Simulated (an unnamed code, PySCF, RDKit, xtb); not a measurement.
**BGeNH5ClO: a search for the lowest isomer**

Only the formula BGeNH5ClO is given. Aim: find the structure of lowest free energy at 298.15 K, then its properties.

The funnel: GFN2-xTB relaxations, single points with a density functional, relaxations at r2SCAN-D4/def2-SVP, harmonic vibrations, and a last energy at a higher level. All values are calculated.

7 further runs of the same task are left out: 7 set aside as unsound or not needed.

**1. Possible bonding patterns**

A program enumerates the bonding patterns with one Lewis structure each (two rings at most, one unusual centre or charged pair), with their diastereomers. O–O, O–halogen and N–halogen bonds and N–N–N chains are not drawn. That gives 90 candidates.

c011 [NH2][GeH2][O]BCl; c016 B[NH][Ge@H]([OH])[Cl]; c025 [NH3+]/[B-](O)=[GeH]/[Cl]; c038 [OH][Ge@H]1[NH2+][B@@H-]1Cl; c062 OB[NH][GeH2][Cl]; c069 NO[BH][GeH2][Cl]; c073 Cl[B@@H-]1[NH2+][GeH2][O]1; c074 BO[NH][GeH2][Cl]; c081 [NH2][Ge@H]([OH])[BH]Cl; c083 Cl[B@H-]1O[N@@H+]1[GeH3]; c084 [O-][NH2+][B](Cl)[GeH3]; c088 [BH3-]/[NH+]=[Ge](\[OH])[Cl]; c104 [Cl][Ge@@H]1[NH2+][BH2-][O]1; c109 [NH3+][BH2-][Ge](=[O])[Cl]; c117 O[BH2-]/[NH+]=[GeH]\[Cl]; c121 NB[O][GeH2][Cl]; c160 O[B@@H-]1[NH2+][Ge@@H]1[Cl]; c161 O[B@H-]1[NH2+][Ge@@H]1[Cl]; c167 B[N@H+]([O-])[GeH2][Cl]; c179 O[BH2-]/[NH+]=[GeH]/[Cl]; c186 NB(Cl)[O][GeH3]; c203 [O-][NH2+][BH][GeH2][Cl]; c215 [Cl][GeH2][N@@H+]1[BH2-]O1; c225 O[NH][GeH2][BH]Cl; c233 [NH2][Ge@H]([Cl])[BH]O; c235 [O]=[GeH][NH2+][BH2-]Cl; c255 O=[NH+][BH2-][GeH2][Cl]; c256 [O-][NH2+][GeH2][BH]Cl; c298 O=[NH+][B@H-](Cl)[GeH3]; c305 [BH3-]/[N+](O)=[GeH]\[Cl]; c312 [OH][Ge@@H]1[NH2+][B@@H-]1Cl; c318 ClBN[O][GeH3]; c341 O=[BH-][NH2+][GeH2][Cl]; c347 [BH2][Ge@H]([Cl])[NH]O; c351 Cl[B@@H-]1[NH2+][O][GeH2]1; c353 O[N@H+]1[GeH2][B@@H-]1Cl; c374 O[N+](=[GeH2])[BH2-]Cl; c386 B[O][Ge@H]([NH2])[Cl]; c395 [BH2][Ge@H]([Cl])[O]N; c404 ON[B](Cl)[GeH3]; and 50 more.

Candidates are built by distance geometry, with a force field where one applies, in up to four conformers (letters a to d). 7 starts with atoms placed at random are added, to find patterns that the rules miss.

**2. First filter: tight binding**

All 157 starts are relaxed the same way. One of them, c771b (enumerated, embedded by distance geometry and UFF), in full:

start.xyz

```xyz
10
c771b
B      0.148897    -0.993994    -3.903000
Cl    -0.028707     1.127861     0.633155
Ge    -1.433989     0.479228    -0.839436
N      0.264100    -0.291009    -2.531055
O     -0.701193     0.579918    -2.496348
H      0.306064    -0.299339    -4.897141
H     -0.026696    -2.132698    -3.986704
H      1.143345     0.181282    -2.504014
H     -2.693643     1.412258    -0.761800
H     -1.840883    -0.961149    -0.601036
```

Run with:

```console
$ xtb start.xyz --gfn 2 --opt
```

What it wrote, shortened:

```text
* xtb version 6.7.1
[...]
          :  # basis functions                  37          :
[...]
          :  # electrons                        30          :
[...]
          :  Hamiltonian                  GFN2-xTB          :
[...]
          :  net charge                          0          :
          :  unpaired electrons                  0          :
[...]
   *** convergence criteria satisfied after 15 iterations ***
[...]
   *** GEOMETRY OPTIMIZATION CONVERGED AFTER 72 ITERATIONS ***
[...]
   *** convergence criteria satisfied after 3 iterations ***
[...]
         ::                     SUMMARY                     ::
         :::::::::::::::::::::::::::::::::::::::::::::::::::::
         :: total energy             -17.297244426331 Eh    ::
         :: gradient norm              0.000642974102 Eh/a0 ::
         :: HOMO-LUMO gap              5.630770117088 eV    ::
         ::.................................................::
         :: SCC energy               -17.388119477510 Eh    ::
         :: -> isotropic ES            0.033008715051 Eh    ::
         :: -> anisotropic ES          0.001087457234 Eh    ::
         :: -> anisotropic XC          0.006364729576 Eh    ::
         :: -> dispersion             -0.006529210798 Eh    ::
         :: repulsion energy           0.090875051179 Eh    ::
         :: add. restraining           0.000000000000 Eh    ::
         :: total charge              -0.000000000000 e     ::
         :::::::::::::::::::::::::::::::::::::::::::::::::::::
[...]
        15        2.0000           -0.3978976             -10.8273 (HOMO)
        16                         -0.1909706              -5.1966 (LUMO)
[...]
          | TOTAL ENERGY              -17.297244426331 Eh   |
          | GRADIENT NORM               0.000642974102 Eh/α |
          | HOMO-LUMO GAP               5.630770117088 eV   |
           -------------------------------------------------
[...]
```

**3. The minima found**

157 of the 157 relaxations converged; 26 ended on a minimum already found. 131 distinct structures remain, the lowest 22 here:

| label | start | SMILES after | spin | energy (kcal/mol) | note |
| --- | --- | --- | --- | --- | --- |
| c767a | drawn | [BH2][NH2].[OH][Ge][Cl] ‡ | singlet | -1.1 | fell apart |
| c088a | drawn | [BH2][NH2].[OH][Ge][Cl] ‡ | singlet | -1.1 | fell apart |
| c589a | drawn | [BH2][NH2].[OH][Ge][Cl] ‡ | singlet | -0.1 | fell apart |
| c160a | drawn | [Cl][GeH].[NH2][BH][OH] ‡ | singlet | 0.0 | loosely bound |
| c161a | drawn | [Cl][GeH].[NH2][BH][OH] ‡ | singlet | 0.0 | loosely bound |
| c121a | drawn | NB[O][GeH2][Cl] | singlet | 1.8 |  |
| c121b | drawn | NB[O][GeH2][Cl] | singlet | 2.3 |  |
| c640a | drawn | [NH3][BH][O][GeH][Cl] ‡ | singlet | 2.8 | bonds changed |
| c179a | drawn | [H][H].[OH][BH][NH][Ge][Cl] ‡ | singlet | 6.9 | fell apart |
| c186a | drawn | NB(Cl)[O][GeH3] | singlet | 10.6 |  |
| c062a | drawn | OB[NH][GeH2][Cl] | singlet | 11.5 |  |
| c186b | drawn | NB(Cl)[O][GeH3] | singlet | 11.6 |  |
| c062b | drawn | OB[NH][GeH2][Cl] | singlet | 12.7 |  |
| c312a | drawn | [NH2][BH][Cl][GeH][OH] ‡ | singlet | 16.4 | bonds changed |
| c038a | drawn | [NH2][BH][Cl].[OH][GeH] ‡ | singlet | 17.4 | loosely bound |
| c501a | drawn | OB(Cl)[NH][GeH3] | singlet | 18.5 |  |
| c386b | drawn | B[O][Ge@H]([NH2])[Cl] | singlet | 19.1 |  |
| c386a | drawn | B[O][Ge@H]([NH2])[Cl] | singlet | 19.7 |  |
| c501b | drawn | OB(Cl)[NH][GeH3] | singlet | 20.1 |  |
| c108 | random | [H][H].[NH2][BH][Cl].[O][Ge] ‡ | singlet | 22.0 | fell apart |
| c016a | drawn | B[NH][Ge@H]([OH])[Cl] | singlet | 22.0 |  |
| c807a | drawn | [H][H].[NH2][BH][Cl].[O][Ge] ‡ | singlet | 22.1 | fell apart |

‡ marks the bonded skeleton alone, with all bonds drawn single: no Lewis structure was assigned that passes a check against the bond lengths.

**4. Screening with a density functional**

A choice of the minima (the low ones first, few conformers of a pattern, up to a cap) and the lowest that fell apart get a single point at r2SCAN-D4/def2-SVP on the tight-binding geometry, and one at HF/STO-3G for comparison. The lowest singlets are also tried as triplets at the same geometry (label ending in t). Within 30 kcal/mol but not screened, among others: c011a, c859a, c011b, c859b, c016b, c781a, c527, c666a. The first, c160a:

input.yaml

```yaml
crystal:
  periodic: [false, false, false]
  atoms:
    - {symbol: B, position_ang: [-0.286588, -0.507589, -1.226847]}
    - {symbol: Cl, position_ang: [-0.314973, 1.423717, 2.100594]}
    - {symbol: Ge, position_ang: [0.442138, 2.449112, 0.333608]}
    - {symbol: "N", position_ang: [0.645664, -1.068357, -0.386829]}
    - {symbol: O, position_ang: [-0.418705, 0.873344, -1.188051]}
    - {symbol: H, position_ang: [-1.082839, 1.220796, -1.781920]}
    - {symbol: H, position_ang: [-0.946931, -1.145891, -1.957608]}
    - {symbol: H, position_ang: [0.842894, -2.047758, -0.298531]}
    - {symbol: H, position_ang: [1.190107, -0.474844, 0.222125]}
    - {symbol: H, position_ang: [1.883215, 1.548477, 0.293665]}
basis:
  gaussian:
    orbitals: def2-SVP
magnetization:
  spin_polarized: false
hamiltonian:
  xc: {name: r2SCAN}
  dispersion: d4
scf:
  lower_state_search: off
output: {orbitals: {seedname: orbitals}}
```

Run with:

```console
$ dft run input.yaml --threads 2 --pin off --max-ram 4350MiB --events-out events.jsonl --progress --plain --runs-dir runs
```

What it wrote, shortened:

```text
Warning: RAYON_NUM_THREADS=2 ignored (pool sized by the plan → 2); use --threads N
Functional definition: r2SCAN
  name "r2SCAN"
[...]
1305 factors; their error is unknown
[...]
mean field -73321.35178485 eV, -2694.5099790959 hartree, gradient 1.0e-5 eV, S^2 0.000000; 0 other end points of the search recorded, 0 dependent functions left out
reference -73321.35179502 eV, -2694.5099794695 hartree; 37, 37 occupied and 80, 80 virtual orbitals, 1305 factors
Total energy: -73321.41246818 eV, -2694.5122091671 hartree
Checks for a lower state left out: stability, starts, cluster_reference, orbital_swaps, neighbouring_geometries, increment
```

It took 2.3 s on 2 threads of Intel Xeon Platinum 8259CL at 2.50GHz (Skylake/Cascade Lake), shared host; peak memory 0.17 GiB.

Relative energies in kcal/mol, each column from its lowest structure that stays in one piece:

| label | SMILES | spin | GFN2-xTB | HF/STO-3G | r2SCAN-D4/def2-SVP |
| --- | --- | --- | --- | --- | --- |
| c186a | NB(Cl)[O][GeH3] | singlet | 10.6 | 0.5 | 0.0 |
| c186b | NB(Cl)[O][GeH3] | singlet | 11.6 | 0.0 | 0.9 |
| c501b | OB(Cl)[NH][GeH3] | singlet | 20.1 | 2.6 | 5.8 |
| c501a | OB(Cl)[NH][GeH3] | singlet | 18.5 | 4.8 | 6.9 |
| c121a | NB[O][GeH2][Cl] | singlet | 1.8 | 3.2 | 7.7 |
| c121b | NB[O][GeH2][Cl] | singlet | 2.3 | 5.5 | 9.4 |
| c062a | OB[NH][GeH2][Cl] | singlet | 11.5 | 7.5 | 14.0 |
| c062b | OB[NH][GeH2][Cl] | singlet | 12.7 | 7.8 | 15.2 |
| c160a | [Cl][GeH].[NH2][BH][OH] ‡ | singlet | 0.0 | 56.4 | 24.5 |
| c161a | [Cl][GeH].[NH2][BH][OH] ‡ | singlet | 0.0 | 56.9 | 25.0 |
| c640a | [NH3][BH][O][GeH][Cl] ‡ | singlet | 2.8 | 85.2 | 31.6 |
| c016a | B[NH][Ge@H]([OH])[Cl] | singlet | 22.0 | 29.6 | 32.6 |
| c386a | B[O][Ge@H]([NH2])[Cl] | singlet | 19.7 | 24.9 | 35.4 |
| c386b | B[O][Ge@H]([NH2])[Cl] | singlet | 19.1 | 27.0 | 35.5 |
| c767a | [BH2][NH2].[OH][Ge][Cl] ‡ | singlet | -1.1 | 75.1 | 38.2 |
| c312a | [NH2][BH][Cl][GeH][OH] ‡ | singlet | 16.4 | 105.0 | 49.1 |
| c038a | [NH2][BH][Cl].[OH][GeH] ‡ | singlet | 17.4 | 126.8 | 57.6 |
| c501bt | OB(Cl)[NH][GeH3] | triplet | – | – | 157.6 |
| c186at | NB(Cl)[O][GeH3] | triplet | – | – | 159.4 |

‡ marks the bonded skeleton alone, with all bonds drawn single: no Lewis structure was assigned that passes a check against the bond lengths.

Measured from c186a, GFN2-xTB misplaces c038a by 51 kcal/mol against r2SCAN-D4/def2-SVP, so minima dropped on its energies alone could hide the lowest isomer.

**5. Patterns that tight binding lost**

Some ordinary bonding patterns rearranged or fell apart under GFN2-xTB. Their starts are relaxed at r2SCAN-D4/def2-SVP instead (label ending in r). The first, c160ar:

input.yaml

```yaml
crystal:
  periodic: [false, false, false]
  atoms:
    - {symbol: B, position_ang: [0.093448, 0.127303, -1.236254]}
    - {symbol: Cl, position_ang: [0.121186, 2.536536, 1.310440]}
    - {symbol: Ge, position_ang: [1.189367, 1.064212, 0.147086]}
    - {symbol: "N", position_ang: [0.112561, -0.570486, 0.089256]}
    - {symbol: O, position_ang: [-1.197581, 0.766843, -1.469710]}
    - {symbol: H, position_ang: [-1.766937, 0.046279, -1.920368]}
    - {symbol: H, position_ang: [0.633196, -0.498297, -2.138614]}
    - {symbol: H, position_ang: [0.780953, -1.402465, 0.156014]}
    - {symbol: H, position_ang: [-0.716468, -0.543516, 0.646942]}
    - {symbol: H, position_ang: [2.704257, 0.744598, 0.525413]}
basis:
  gaussian:
    orbitals: def2-SVP
magnetization:
  spin_polarized: false
hamiltonian:
  xc: r2scan
  dispersion: d4
scf:
  lower_state_search: "off"
relax:
  f_tol: 0.01
output: {orbitals: {seedname: orbitals}}
```

Run with:

```console
$ dft run input.yaml --threads 2 --pin off --max-ram 4350MiB --events-out events.jsonl --progress --plain --runs-dir runs
```

What it wrote, shortened:

```text
Warning: RAYON_NUM_THREADS=2 ignored (pool sized by the plan → 2); use --threads N
[...]
Functional definition: r2SCAN
  name "r2SCAN"
[...]
1305 factors; their error is unknown
[...]
mean field -73319.83768480 eV, -2694.4543369454 hartree, gradient 4.6e-6 eV, S^2 0.000000; 0 other end points of the search recorded, 0 dependent functions left out
[...]
reference -73319.83769441 eV, -2694.4543372986 hartree; 37, 37 occupied and 80, 80 virtual orbitals, 1305 factors
[...]
Atom 6 at     0.273648    -0.814904    -2.301769 Å, force    -0.000437     0.005146    -0.002114 eV/Å
Atom 7 at     0.953781    -1.185525     0.145820 Å, force    -0.001152    -0.001949     0.002430 eV/Å
Atom 8 at    -0.273559    -0.205448     0.771382 Å, force     0.002298    -0.000632    -0.004835 eV/Å
Atom 9 at     2.455613     0.644137     1.124318 Å, force    -0.001435    -0.001628    -0.001581 eV/Å
Dipole moment:    -0.201456    -0.839326    -0.584003 e Å
Checks for a lower state left out: stability, starts, cluster_reference, orbital_swaps, neighbouring_geometries, increment
```

Run time: 63 s. Hardware: 2 threads of Intel Xeon Platinum 8259CL at 2.50GHz (Skylake/Cascade Lake), shared host; peak memory 0.2 GiB.

Energies at r2SCAN-D4/def2-SVP after that relaxation, from the lowest structure of the screen (which was not relaxed at this level):

| label | SMILES | spin | energy (kcal/mol) |
| --- | --- | --- | --- |
| c160ar | [OH][BH][NH2][GeH][Cl] ‡ | singlet | 21.4 |

‡ marks the bonded skeleton alone, with all bonds drawn single: no Lewis structure was assigned that passes a check against the bond lengths.

**6. Refinement at r2SCAN-D4/def2-SVP**

6 candidates are relaxed at r2SCAN-D4/def2-SVP (chosen among the lowest in one piece). The first, c186a:

input.yaml

```yaml
crystal:
  periodic: [false, false, false]
  atoms:
    - symbol: B
      position_ang: [-0.397264, 0.398947, 0.536777]
    - symbol: Cl
      position_ang: [0.534269, 0.967943, -0.835727]
    - symbol: Ge
      position_ang: [-2.324038, -0.172390, -1.337476]
    - symbol: "N"
      position_ang: [0.156684, 0.464849, 1.808930]
    - symbol: O
      position_ang: [-1.621867, -0.081419, 0.287536]
    - symbol: H
      position_ang: [-0.338770, 0.149346, 2.623542]
    - symbol: H
      position_ang: [1.074246, 0.823826, 2.000437]
    - symbol: H
      position_ang: [-3.654730, -0.761320, -0.997331]
    - symbol: H
      position_ang: [-1.476337, -1.077991, -2.174205]
    - symbol: H
      position_ang: [-2.419515, 1.210740, -1.899809]
basis:
  gaussian: {orbitals: def2-SVP}
hamiltonian: {xc: r2scan, dispersion: d4}
scf: {lower_state_search: "off"}
relax: {f_tol: 0.003}
```

Run with:

```console
$ dft run input.yaml --threads 2 --pin off --max-ram 4350MiB --events-out events.jsonl --progress --plain --runs-dir runs
```

What it wrote, shortened:

```text
Warning: RAYON_NUM_THREADS=2 ignored (pool sized by the plan → 2); use --threads N
[...]
Functional definition: r2SCAN
  name "r2SCAN"
[...]
1305 factors; their error is unknown
[...]
mean field -73322.41968149 eV, -2694.5492235736 hartree, gradient 5.5e-6 eV, S^2 0.000000; 0 other end points of the search recorded, 0 dependent functions left out
[...]
reference -73322.41969193 eV, -2694.5492239572 hartree; 37, 37 occupied and 80, 80 virtual orbitals, 1305 factors
[...]
Atom 6 at     1.093670     0.825616     2.054421 Å, force     0.000659     0.000335     0.000163 eV/Å
Atom 7 at    -3.735061    -0.798326    -1.017401 Å, force     0.000184     0.000026     0.000070 eV/Å
Atom 8 at    -1.529650    -1.117520    -2.225120 Å, force     0.000013     0.000078    -0.000091 eV/Å
Atom 9 at    -2.499887     1.216118    -1.934315 Å, force    -0.000071     0.000034     0.000109 eV/Å
Dipole moment:    -0.107572    -0.075001     0.237775 e Å
Checks for a lower state left out: stability, starts, cluster_reference, orbital_swaps, neighbouring_geometries, increment
```

Wall time 26 s (2 threads of Intel Xeon Platinum 8259CL at 2.50GHz (Skylake/Cascade Lake), shared host); peak memory 0.2 GiB.

Energy change by step (eV): 0.0000, -0.1327, -0.1447, -0.1455, -0.1455, -0.1456, -0.1457, -0.1457.

After the run. Bond lengths: B1–Cl2 1.812 Å, B1–N4 1.401 Å, B1–O5 1.354 Å, Ge3–O5 1.802 Å, N4–H6 1.012 Å, N4–H7 1.010 Å, Ge3–H8 1.531 Å, Ge3–H9 1.532 Å, Ge3–H10 1.532 Å. Some angles: Cl2–B1–N4 117.9°, Cl2–B1–O5 120.0°, N4–B1–O5 122.1°, B1–O5–Ge3 126.4°, B1–N4–H6 121.3°, B1–N4–H7 123.4°, O5–Ge3–H8 103.1°, O5–Ge3–H9 108.9°, O5–Ge3–H10 108.9°, H6–N4–H7 115.3°.

**7. After refinement**

| label | spin | r2SCAN-D4/def2-SVP (kcal/mol) | r2SCAN-D4/def2-SVP, relaxed (kcal/mol) | time | note |
| --- | --- | --- | --- | --- | --- |
| c186a | singlet | 0.0 | 0.0 | 26 s |  |
| c186b | singlet | 0.9 | 0.0 | 51 s | same minimum as c186a |
| c501a | singlet | 6.9 | 5.5 | 32 s |  |
| c501b | singlet | 5.8 | 5.6 | 38 s |  |
| c121b | singlet | 9.4 | 5.7 | 1.7 min | same minimum as c121a |
| c121a | singlet | 7.7 | 5.7 | 65 s |  |

c186a: Bond lengths: B1–Cl2 1.812 Å, B1–N4 1.401 Å, B1–O5 1.354 Å, Ge3–O5 1.802 Å, N4–H6 1.012 Å, N4–H7 1.010 Å, Ge3–H8 1.531 Å, Ge3–H9 1.532 Å, Ge3–H10 1.532 Å. Some angles: Cl2–B1–N4 117.9°, Cl2–B1–O5 120.0°, N4–B1–O5 122.1°, B1–O5–Ge3 126.4°, B1–N4–H6 121.3°, B1–N4–H7 123.4°, O5–Ge3–H8 103.1°, O5–Ge3–H9 108.9°, O5–Ge3–H10 108.9°, H6–N4–H7 115.3°.

c186b: Bond lengths: B1–Cl2 1.813 Å, B1–N4 1.401 Å, B1–O5 1.354 Å, Ge3–O5 1.802 Å, N4–H6 1.010 Å, N4–H7 1.012 Å, Ge3–H8 1.531 Å, Ge3–H9 1.532 Å, Ge3–H10 1.532 Å. Some angles: Cl2–B1–N4 117.9°, Cl2–B1–O5 120.0°, N4–B1–O5 122.1°, B1–O5–Ge3 126.4°, B1–N4–H6 123.4°, B1–N4–H7 121.2°, O5–Ge3–H8 103.1°, O5–Ge3–H9 108.9°, O5–Ge3–H10 108.9°, H6–N4–H7 115.3°.

c501a: Bond lengths: B1–Cl2 1.806 Å, B1–N4 1.404 Å, Ge3–N4 1.853 Å, B1–O5 1.360 Å, O5–H6 0.964 Å, N4–H7 1.017 Å, Ge3–H8 1.533 Å, Ge3–H9 1.533 Å, Ge3–H10 1.535 Å. Some angles: Cl2–B1–N4 118.5°, Cl2–B1–O5 119.6°, N4–B1–O5 121.9°, B1–N4–Ge3 126.9°, B1–N4–H7 116.1°, Ge3–N4–H7 117.0°, N4–Ge3–H8 110.1°, N4–Ge3–H9 110.1°, N4–Ge3–H10 104.9°, B1–O5–H6 112.9°.

c501b: Bond lengths: B1–Cl2 1.799 Å, B1–N4 1.404 Å, Ge3–N4 1.855 Å, B1–O5 1.363 Å, O5–H6 0.964 Å, N4–H7 1.014 Å, Ge3–H8 1.533 Å, Ge3–H9 1.533 Å, Ge3–H10 1.535 Å. Some angles: Cl2–B1–N4 120.5°, Cl2–B1–O5 119.9°, N4–B1–O5 119.6°, B1–N4–Ge3 123.3°, B1–N4–H7 118.8°, Ge3–N4–H7 117.9°, N4–Ge3–H8 109.8°, N4–Ge3–H9 109.8°, N4–Ge3–H10 105.4°, B1–O5–H6 113.3°.

**8. Harmonic analysis of the finalists**

The lowest few in one piece go on as finalists. Harmonic vibrations at r2SCAN-D4/def2-SVP test each finalist and give the zero-point energy and the thermal terms. The first, c186a:

input.yaml

```yaml
crystal:
  periodic: [false, false, false]
  atoms:
    - {symbol: B, position_ang: [-0.347183, 0.416519, 0.539345]}
    - {symbol: Cl, position_ang: [0.693474, 1.020517, -0.816124]}
    - {symbol: Ge, position_ang: [-2.367255, -0.189523, -1.339198]}
    - {symbol: N, position_ang: [0.173335, 0.469612, 1.838482]}
    - {symbol: O, position_ang: [-1.585163, -0.066279, 0.279281]}
    - {symbol: H, position_ang: [-0.363603, 0.145796, 2.633304]}
    - {symbol: H, position_ang: [1.093670, 0.825616, 2.054421]}
    - {symbol: H, position_ang: [-3.735061, -0.798326, -1.017401]}
    - {symbol: H, position_ang: [-1.529650, -1.117520, -2.225120]}
    - {symbol: H, position_ang: [-2.499887, 1.216118, -1.934315]}
basis:
  gaussian:
    orbitals: def2-SVP
hamiltonian:
  xc: r2scan
  dispersion: d4
scf:
  lower_state_search: "off"
phonons: {}
```

Run with:

```console
$ dft run input.yaml --threads 2 --pin off --max-ram 4350MiB --events-out events.jsonl --progress --plain --runs-dir runs
```

What it wrote, shortened:

```text
Warning: RAYON_NUM_THREADS=2 ignored (pool sized by the plan → 2); use --threads N
Functional definition: r2SCAN
  name "r2SCAN"
[...]
1305 factors; their error is unknown
[...]
mean field -73322.56601388 eV, -2694.5546011900 hartree, gradient 7.1e-6 eV, S^2 0.000000; 0 other end points of the search recorded, 0 dependent functions left out
[...]
reference -73322.56602439 eV, -2694.5546015760 hartree; 37, 37 occupied and 80, 80 virtual orbitals, 1305 factors
[...]
Atom 9 at    -2.499887     1.216118    -1.934315 Å, force    -0.000100     0.000073     0.000222 eV/Å
Dipole moment:    -0.107574    -0.075001     0.237770 e Å
Vibrations: 80.96 105.84 133.99 293.53 374.30 387.48 524.52 527.21 585.08 639.81 659.90 698.19 860.24 874.11 878.58 953.41 1209.56 1444.98 1587.63 2172.39 2182.76 2188.84 3620.98 3741.14 cm⁻¹, zero-point energy 1.656766 eV
Checks for a lower state left out: stability, starts, cluster_reference, orbital_swaps, neighbouring_geometries, increment
```

Wall time 2.6 min (2 threads of Intel Xeon Platinum 8259CL at 2.50GHz (Skylake/Cascade Lake), shared host); peak memory 0.17 GiB.

**9. Thermal terms of the finalists**

At 298.15 K and 1 atm, ideal gas, rigid rotor and harmonic oscillator:

| label | SMILES | spin | point group | lowest mode (cm⁻¹) | zero-point (kcal/mol) | G − E (kcal/mol) |
| --- | --- | --- | --- | --- | --- | --- |
| c186a | NB(Cl)[O][GeH3] | singlet | Cs | 81 | 38.2 | 17.6 |
| c501a | OB(Cl)[NH][GeH3] | singlet | Cs | 98 | 38.2 | 17.8 |
| c501b | OB(Cl)[NH][GeH3] | singlet | Cs | 86 | 38.2 | 17.5 |
| c121a | NB[O][GeH2][Cl] | singlet | C1 | 50 | 39.1 | 18.1 |

Chiral structures get −RT ln 2 for their mirror image.

**10. Energies at the top level**

Single points at CCSD(T)/def2-SVP + MP2/def2-TZVPP - MP2/def2-SVP on the refined geometries decide the order.

c186a, CCSD(T)/def2-SVP:

Changes to input.yaml since step 8:

```diff
@@ -16,7 +16,4 @@
     orbitals: def2-SVP
-hamiltonian:
-  xc: r2scan
-  dispersion: d4
-scf:
-  lower_state_search: "off"
-phonons: {}
+correlation:
+  method: ccsd_t
+  frozen_orbitals: {Ge: 9, "N": 1, O: 1, Cl: 5, H: 0, B: 1}
```

Run with:

```console
$ dft run input.yaml --threads 2 --pin off --max-ram 4350MiB --events-out events.jsonl --progress --plain --runs-dir runs
```

What it wrote, shortened:

```text
Warning: RAYON_NUM_THREADS=2 ignored (pool sized by the plan → 2); use --threads N
Functional definition: HF
  name "HF"
[...]
1143 factors; integrals over basis functions are off by at most 1.3e-3 eV
[...]
mean field -73237.20096274 eV, -2691.4174934231 hartree, gradient 8.3e-7 eV, S^2 0.000000; 0 other end points of the search recorded, 0 dependent functions left out
17 core orbitals not correlated: weight in the atoms' cores, before any rotation towards them, 1.000 or more for the frozen orbitals, at most 0.000 for the correlated occupied ones
reference -73237.20096274 eV, -2691.4174934231 hartree; 20, 20 occupied and 80, 80 virtual orbitals, 1143 factors
second order -21.77319159 eV of doubles, -0.00000000 eV of singles
cycle   1  -22.04380437 eV  change   -2.7e-1 eV  update   1.1e-1
[...]
cycle   8  -22.74697603 eV  change   -1.1e-5 eV  update   3.9e-5
perturbative correction -0.59475502 eV, -0.0218568438 hartree
Total energy: -73260.54269379 eV, -2692.2752862173 hartree
```

Run time: 25 s. Hardware: 2 threads of Intel Xeon Platinum 8259CL at 2.50GHz (Skylake/Cascade Lake), shared host; peak memory 0.63 GiB.

(Part 1 of 2 ends here.)
